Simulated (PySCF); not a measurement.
# CH₂BrF: NMR shieldings, spin-spin couplings, relativistic core levels

Aim: compute the NMR shieldings, spin-spin couplings, relativistic core levels of CH₂BrF (`FCBr`).

Programs: PySCF 2.14.0, with routines of our own; each step states its level. All values are computed. Atoms count from 0.

### 1 The system as given

5 atoms, charge 0, multiplicity 1; geometry from: GFN2-xTB.

### 2 Optimising the geometry at PBE0-D3(BJ)/def2-SVP

What the job is given:

```
{"job": {"xc": "PBE0", "basis": "def2-SVP", "d3": "d3bj", "grid": 1, "maxiter": 30, "shake": 0.01, "kind": "geom"}, "charge": 0, "multiplicity": 1}
F     -0.777310     1.017850    -0.354980
C     -0.155900    -0.076670     0.014960
Br     1.753020     0.219880    -0.044780
H     -0.394520    -0.313400     1.042290
H     -0.391710    -0.881630    -0.695370
```

Launch:

```sh
> OMP_NUM_THREADS=1 python heavy_run.py task.json out
```

This one command runs all jobs of the session in turn.

What it wrote:

```text
step   0  E = -2712.43472341  max force = 0.025168
step   1  E = -2712.43611126  max force = 0.006115
step   2  E = -2712.43620157  max force = 0.001738
step   3  E = -2712.43620856  max force = 0.000738
step   4  E = -2712.43621105  max force = 0.000265
optimisation converged
```

It took 4.9 s on 1 thread of Intel Xeon 6975P-C, shared host; peak memory 0.31 GiB.

Along the way:

```
step  energy from step 0 (eV)  largest force component (eV/Å)
   0                   0.0000                          1.2942
   1                  -0.0378                          0.3144
   2                  -0.0402                          0.0894
   3                  -0.0404                          0.0379
   4                  -0.0405                          0.0136
```

Distances of close pairs at the start and the end, largest changes first:

```
  bond  before (Å)  after (Å)  change (Å)
 F0–C1       1.312      1.342      +0.030
 C1–H3       1.081      1.099      +0.018
C1–Br2       1.933      1.938      +0.006
 C1–H4       1.099      1.099      -0.000
```

The final coordinates are the input of the step that follows.

```
                         at the end point                 value
  point group (found at 0.08 Å tolerance)                    Cs
rotational constants (GHz, main isotopes)  40.985, 3.748, 3.514
                        dipole moment (D)                  1.77
```

### 3 NMR shieldings: PBE0/pcJ-2 Br:dyall-v3z (triple-zeta basis), spin–orbit

What the job is given:

```
{"job": {"kind": "hnmr", "xc": "PBE0", "basis": {"default": "pcJ-2", "Br": "dyall-v3z"}, "rel": "so"}, "charge": 0, "multiplicity": 1}
F     -0.623458     0.992353    -0.433636
C      0.020808    -0.127724    -0.072315
Br     1.942067     0.102668    -0.185028
H     -0.203683    -0.377558     0.973712
H     -0.235381    -0.953106    -0.750997
```

Method: PBE0/pcJ-2 Br:dyall-v3z GIAO NMR shielding, X2C with spin-orbit coupling, screened-nuclear two-electron part, Gaussian nuclei, gas phase.

What it wrote:

```text
spin-free SCF
coarse grid: 22760 points
cycle   1  E = -2745.1837824522  dE =  1.483e-01  |g| = 5.151e-01  |ddm| = 1.398e+00
cycle   2  E = -2745.1330246205  dE =  5.076e-02  |g| = 7.523e-01  |ddm| = 5.372e-01
cycle   3  E = -2745.2238956633  dE = -9.087e-02  |g| = 5.435e-02  |ddm| = 3.201e-01
cycle   4  E = -2745.2242502837  dE = -3.546e-04  |g| = 1.423e-02  |ddm| = 3.165e-02
cycle   5  E = -2745.2242773249  dE = -2.704e-05  |g| = 8.130e-03  |ddm| = 1.472e-02
cycle   6  E = -2745.2242897009  dE = -1.238e-05  |g| = 7.381e-04  |ddm| = 4.701e-03
cycle   7  E = -2745.2242897665  dE = -6.558e-08  |g| = 1.350e-04  |ddm| = 4.507e-04
final grid: 46632 points
cycle   8  E = -2745.2242394411  dE = -6.683e-07  |g| = 4.402e-03  |ddm| = 4.629e-04
cycle   9  E = -2745.2242394417  dE = -6.680e-10  |g| = 1.046e-04  |ddm| = 1.299e-04
cycle  10  E = -2745.2242394417  dE = -4.547e-12  |g| = 1.219e-04  |ddm| = 1.122e-04
cycle  11  E = -2745.2242394432  dE = -1.460e-09  |g| = 1.255e-05  |ddm| = 5.238e-05
converged SCF energy = -2745.2242394432
two-component SCF
cycle   1  E = -2745.1564906443  dE = -2.745e+03  |FDS-SDF| = 2.628e+01
cycle   2  E = -2745.3036606169  dE = -1.472e-01  |FDS-SDF| = 9.681e-02
cycle   3  E = -2745.3037942324  dE = -1.336e-04  |FDS-SDF| = 4.132e-03
cycle   4  E = -2745.3038039564  dE = -9.724e-06  |FDS-SDF| = 1.972e-03
cycle   5  E = -2745.3038052207  dE = -1.264e-06  |FDS-SDF| = 9.926e-04
cycle   6  E = -2745.3038057615  dE = -5.408e-07  |FDS-SDF| = 1.755e-04
cycle   7  E = -2745.3038057799  dE = -1.846e-08  |FDS-SDF| = 1.142e-04
cycle   8  E = -2745.3038057831  dE = -3.167e-09  |FDS-SDF| = 1.225e-05
converged, E = -2745.3038057831

Field gradients (au) and densities at the nuclei (bohr^-3)
atom        Vxx        Vyy        Vzz        centre      nuclear mean
  0 F     -1.2908    -1.6464     2.9372        452.714        452.692
  1 C      0.0546     0.4220    -0.4766        126.577        126.572
  2 Br    -3.6017    -4.2186     7.8203      44134.281      43494.759
  3 H     -0.1195    -0.1367     0.2562          0.483          0.483
  4 H     -0.1193    -0.1365     0.2559          0.483          0.483
without picture change
  2 Br                           8.1018                     78479.376

Core orbital energies (eV)
atom   shell        mean    spread
  2 Br 1s       -13364.905   0.000
  2 Br 2s        -1754.187   0.000
  2 Br 3s         -247.180   0.000
  2 Br 4s          -22.403   0.000
  2 Br 2p1/2     -1577.848   0.000
  2 Br 2p3/2     -1530.437   0.064
  2 Br 3p1/2      -185.475   0.000
  2 Br 3p3/2      -178.525   0.200
  2 Br 3d3/2       -71.547   0.227
  2 Br 3d5/2       -70.457   0.304

Shielding tensors (ppm)
atom      isotropic    diamagn.    paramagn.     s11        s22        s33       span
  0 F       370.72      465.66      -94.95     316.58     317.83     477.74     161.16
  1 C       103.98      236.30     -132.31      56.84      93.75     161.36     104.52
  2 Br     2431.99     2982.33     -550.34    1694.24    2409.39    3192.33    1498.09
  3 H        25.10       27.46       -2.36      18.36      25.81      31.13      12.77
  4 H        25.09       27.32       -2.23      18.35      25.80      31.13      12.78
```

Run time: 56 s. Hardware: 1 thread of Intel Xeon 6975P-C, shared host; peak memory 1.3 GiB.

In short:

```
                       quantity       value
energy from spin-orbit coupling  -0.0796 Eh
```

### 4 Spin-spin couplings: PBE0/pcJ-2 Br:dyall-v3z (triple-zeta basis), spin–orbit

What the job is given:

```
{"job": {"kind": "hj", "xc": "PBE0", "basis": {"default": "pcJ-2", "Br": "dyall-v3z"}, "rel": "so", "atoms": [2]}, "charge": 0, "multiplicity": 1}
F     -0.623458     0.992353    -0.433636
C      0.020808    -0.127724    -0.072315
Br     1.942067     0.102668    -0.185028
H     -0.203683    -0.377558     0.973712
H     -0.235381    -0.953106    -0.750997
```

Method: PBE0/pcJ-2 Br:dyall-v3z indirect spin-spin coupling, X2C with spin-orbit coupling, screened-nuclear two-electron part, Gaussian nuclei, gas phase.

What it wrote:

```text
spin-free SCF
coarse grid: 22760 points
cycle   1  E = -2745.1837824522  dE =  1.483e-01  |g| = 5.151e-01  |ddm| = 1.398e+00
cycle   2  E = -2745.1330246205  dE =  5.076e-02  |g| = 7.523e-01  |ddm| = 5.372e-01
cycle   3  E = -2745.2238956633  dE = -9.087e-02  |g| = 5.435e-02  |ddm| = 3.201e-01
cycle   4  E = -2745.2242502837  dE = -3.546e-04  |g| = 1.423e-02  |ddm| = 3.165e-02
cycle   5  E = -2745.2242773249  dE = -2.704e-05  |g| = 8.130e-03  |ddm| = 1.472e-02
cycle   6  E = -2745.2242897009  dE = -1.238e-05  |g| = 7.381e-04  |ddm| = 4.701e-03
cycle   7  E = -2745.2242897665  dE = -6.558e-08  |g| = 1.350e-04  |ddm| = 4.507e-04
final grid: 46632 points
cycle   8  E = -2745.2242394411  dE = -6.683e-07  |g| = 4.402e-03  |ddm| = 4.629e-04
cycle   9  E = -2745.2242394417  dE = -6.680e-10  |g| = 1.046e-04  |ddm| = 1.299e-04
cycle  10  E = -2745.2242394417  dE = -4.547e-12  |g| = 1.219e-04  |ddm| = 1.122e-04
cycle  11  E = -2745.2242394432  dE = -1.460e-09  |g| = 1.255e-05  |ddm| = 5.238e-05
converged SCF energy = -2745.2242394432
two-component SCF
cycle   1  E = -2745.1564906443  dE = -2.745e+03  |FDS-SDF| = 2.628e+01
cycle   2  E = -2745.3036606169  dE = -1.472e-01  |FDS-SDF| = 9.681e-02
cycle   3  E = -2745.3037942324  dE = -1.336e-04  |FDS-SDF| = 4.132e-03
cycle   4  E = -2745.3038039564  dE = -9.724e-06  |FDS-SDF| = 1.972e-03
cycle   5  E = -2745.3038052207  dE = -1.264e-06  |FDS-SDF| = 9.926e-04
cycle   6  E = -2745.3038057615  dE = -5.408e-07  |FDS-SDF| = 1.755e-04
cycle   7  E = -2745.3038057799  dE = -1.846e-08  |FDS-SDF| = 1.142e-04
cycle   8  E = -2745.3038057831  dE = -3.167e-09  |FDS-SDF| = 1.225e-05
converged, E = -2745.3038057831

Indirect spin-spin couplings
  i        j     bonds      J/Hz   K/1e19 T2/J   anisotropy/Hz
  2  79Br   0  19F    2      192.06       67.56      -142.5
  2  79Br   1  13C    1     -137.70     -181.30       134.1
  2  79Br   3   1H    2       20.93        6.93       -27.1
  2  79Br   4   1H    2       20.96        6.94       -27.1
```

Wall time 44 s (1 thread of Intel Xeon 6975P-C, shared host); peak memory 0.98 GiB.

In short:

```
                       quantity       value
energy from spin-orbit coupling  -0.0796 Eh
```

### 5 Relativistic core levels: PBE0/pcJ-2 Br:dyall-v3z (triple-zeta basis), spin–orbit

What the job is given:

```
{"job": {"kind": "hxps", "xc": "PBE0", "basis": {"default": "pcJ-2", "Br": "dyall-v3z"}, "rel": "so", "holes": [[2, "3d"]]}, "charge": 0, "multiplicity": 1}
F     -0.623458     0.992353    -0.433636
C      0.020808    -0.127724    -0.072315
Br     1.942067     0.102668    -0.185028
H     -0.203683    -0.377558     0.973712
H     -0.235381    -0.953106    -0.750997
```

Level: PBE0/pcJ-2 Br:dyall-v3z core ionisation, delta-SCF with one localised hole, X2C with spin-orbit coupling, screened-nuclear two-electron part, Gaussian nuclei, gas phase.

What it wrote:

```text
spin-free SCF
coarse grid: 22760 points
cycle   1  E = -2745.1837824522  dE =  1.483e-01  |g| = 5.151e-01  |ddm| = 1.398e+00
cycle   2  E = -2745.1330246205  dE =  5.076e-02  |g| = 7.523e-01  |ddm| = 5.372e-01
cycle   3  E = -2745.2238956633  dE = -9.087e-02  |g| = 5.435e-02  |ddm| = 3.201e-01
cycle   4  E = -2745.2242502837  dE = -3.546e-04  |g| = 1.423e-02  |ddm| = 3.165e-02
cycle   5  E = -2745.2242773249  dE = -2.704e-05  |g| = 8.130e-03  |ddm| = 1.472e-02
cycle   6  E = -2745.2242897009  dE = -1.238e-05  |g| = 7.381e-04  |ddm| = 4.701e-03
cycle   7  E = -2745.2242897665  dE = -6.558e-08  |g| = 1.350e-04  |ddm| = 4.507e-04
final grid: 46632 points
cycle   8  E = -2745.2242394411  dE = -6.683e-07  |g| = 4.402e-03  |ddm| = 4.629e-04
cycle   9  E = -2745.2242394417  dE = -6.680e-10  |g| = 1.046e-04  |ddm| = 1.299e-04
cycle  10  E = -2745.2242394417  dE = -4.547e-12  |g| = 1.219e-04  |ddm| = 1.122e-04
cycle  11  E = -2745.2242394432  dE = -1.460e-09  |g| = 1.255e-05  |ddm| = 5.238e-05
converged SCF energy = -2745.2242394432
two-component SCF
cycle   1  E = -2745.1564906443  dE = -2.745e+03  |FDS-SDF| = 2.628e+01
cycle   2  E = -2745.3036606169  dE = -1.472e-01  |FDS-SDF| = 9.681e-02
cycle   3  E = -2745.3037942324  dE = -1.336e-04  |FDS-SDF| = 4.132e-03
cycle   4  E = -2745.3038039564  dE = -9.724e-06  |FDS-SDF| = 1.972e-03
cycle   5  E = -2745.3038052207  dE = -1.264e-06  |FDS-SDF| = 9.926e-04
cycle   6  E = -2745.3038057615  dE = -5.408e-07  |FDS-SDF| = 1.755e-04
cycle   7  E = -2745.3038057799  dE = -1.846e-08  |FDS-SDF| = 1.142e-04
cycle   8  E = -2745.3038057831  dE = -3.167e-09  |FDS-SDF| = 1.225e-05
converged, E = -2745.3038057831

Field gradients (au) and densities at the nuclei (bohr^-3)
atom        Vxx        Vyy        Vzz        centre      nuclear mean
  0 F     -1.2908    -1.6464     2.9372        452.714        452.692
  1 C      0.0546     0.4220    -0.4766        126.577        126.572
  2 Br    -3.6017    -4.2186     7.8203      44134.281      43494.759
  3 H     -0.1195    -0.1367     0.2562          0.483          0.483
  4 H     -0.1193    -0.1365     0.2559          0.483          0.483
without picture change
  2 Br                           8.1018                     78479.376

Core orbital energies (eV)
atom   shell        mean    spread
  2 Br 1s       -13364.905   0.000
  2 Br 2s        -1754.187   0.000
  2 Br 3s         -247.180   0.000
  2 Br 4s          -22.403   0.000
  2 Br 2p1/2     -1577.848   0.000
  2 Br 2p3/2     -1530.437   0.064
  2 Br 3p1/2      -185.475   0.000
  2 Br 3p3/2      -178.525   0.200
  2 Br 3d3/2       -71.547   0.227
  2 Br 3d5/2       -70.457   0.304

hole in 3d5/2 of atom 2
cycle   1  E = -2742.1403110145  dE = -2.742e+03  |FDS-SDF| = 2.203e+00
cycle   2  E = -2742.2520122799  dE = -1.117e-01  |FDS-SDF| = 2.206e+00
cycle   3  E = -2742.4986027312  dE = -2.466e-01  |FDS-SDF| = 1.569e-01
cycle   4  E = -2742.5003359884  dE = -1.733e-03  |FDS-SDF| = 9.623e-02
cycle   5  E = -2742.5015641362  dE = -1.228e-03  |FDS-SDF| = 1.508e-02
cycle   6  E = -2742.5015978565  dE = -3.372e-05  |FDS-SDF| = 4.436e-03
cycle   7  E = -2742.5016021633  dE = -4.307e-06  |FDS-SDF| = 9.621e-04
cycle   8  E = -2742.5016024739  dE = -3.106e-07  |FDS-SDF| = 2.205e-04
cycle   9  E = -2742.5016025279  dE = -5.396e-08  |FDS-SDF| = 7.950e-05
converged, E = -2742.5016025279

Core binding energies (eV)
atom   line    delta-SCF   -orbital   splitting
  2 Br 3d5/2      76.177      70.46      1.09
```

Run time: 33 s. Hardware: 1 thread of Intel Xeon 6975P-C, shared host; peak memory 1.1 GiB.

From this job:

```
                       quantity       value
energy from spin-orbit coupling  -0.0796 Eh
```

### 6 Outcome

| quantity | value |
| --- | --- |
| point group | Cs |
| rotational constants (main isotopes) | 40.98, 3.75, 3.51 GHz |
| energy from spin-orbit coupling (step 3, PBE0/pcJ-2 Br:dyall-v3z (triple-zeta basis), spin–orbit) | -0.0796 Eh |
| shieldings (step 3, PBE0/pcJ-2 Br:dyall-v3z (triple-zeta basis), spin–orbit) | F0 370.7, C1 104.0, Br2 2432.0, H3 25.1, H4 25.1 ppm |
| energy from spin-orbit coupling (step 4, PBE0/pcJ-2 Br:dyall-v3z (triple-zeta basis), spin–orbit) | -0.0796 Eh |
| largest reduced coupling (step 4, PBE0/pcJ-2 Br:dyall-v3z (triple-zeta basis), spin–orbit) | Br2–C1: J = -137.7 Hz, K = -181·10¹⁹ T²/J |
| Br2 3d5/2 binding energy (step 5, PBE0/pcJ-2 Br:dyall-v3z (triple-zeta basis), spin–orbit) | 76.2 eV, 3d3/2 77.3 eV |
| energy from spin-orbit coupling (step 5, PBE0/pcJ-2 Br:dyall-v3z (triple-zeta basis), spin–orbit) | -0.0796 Eh |

Over 4 steps the energy fell by 0.040 eV; of the close pairs, F0–C1 changed most, 1.312 to 1.342 Å. In step 3, Br2 has the widest tensor, 1498 ppm.
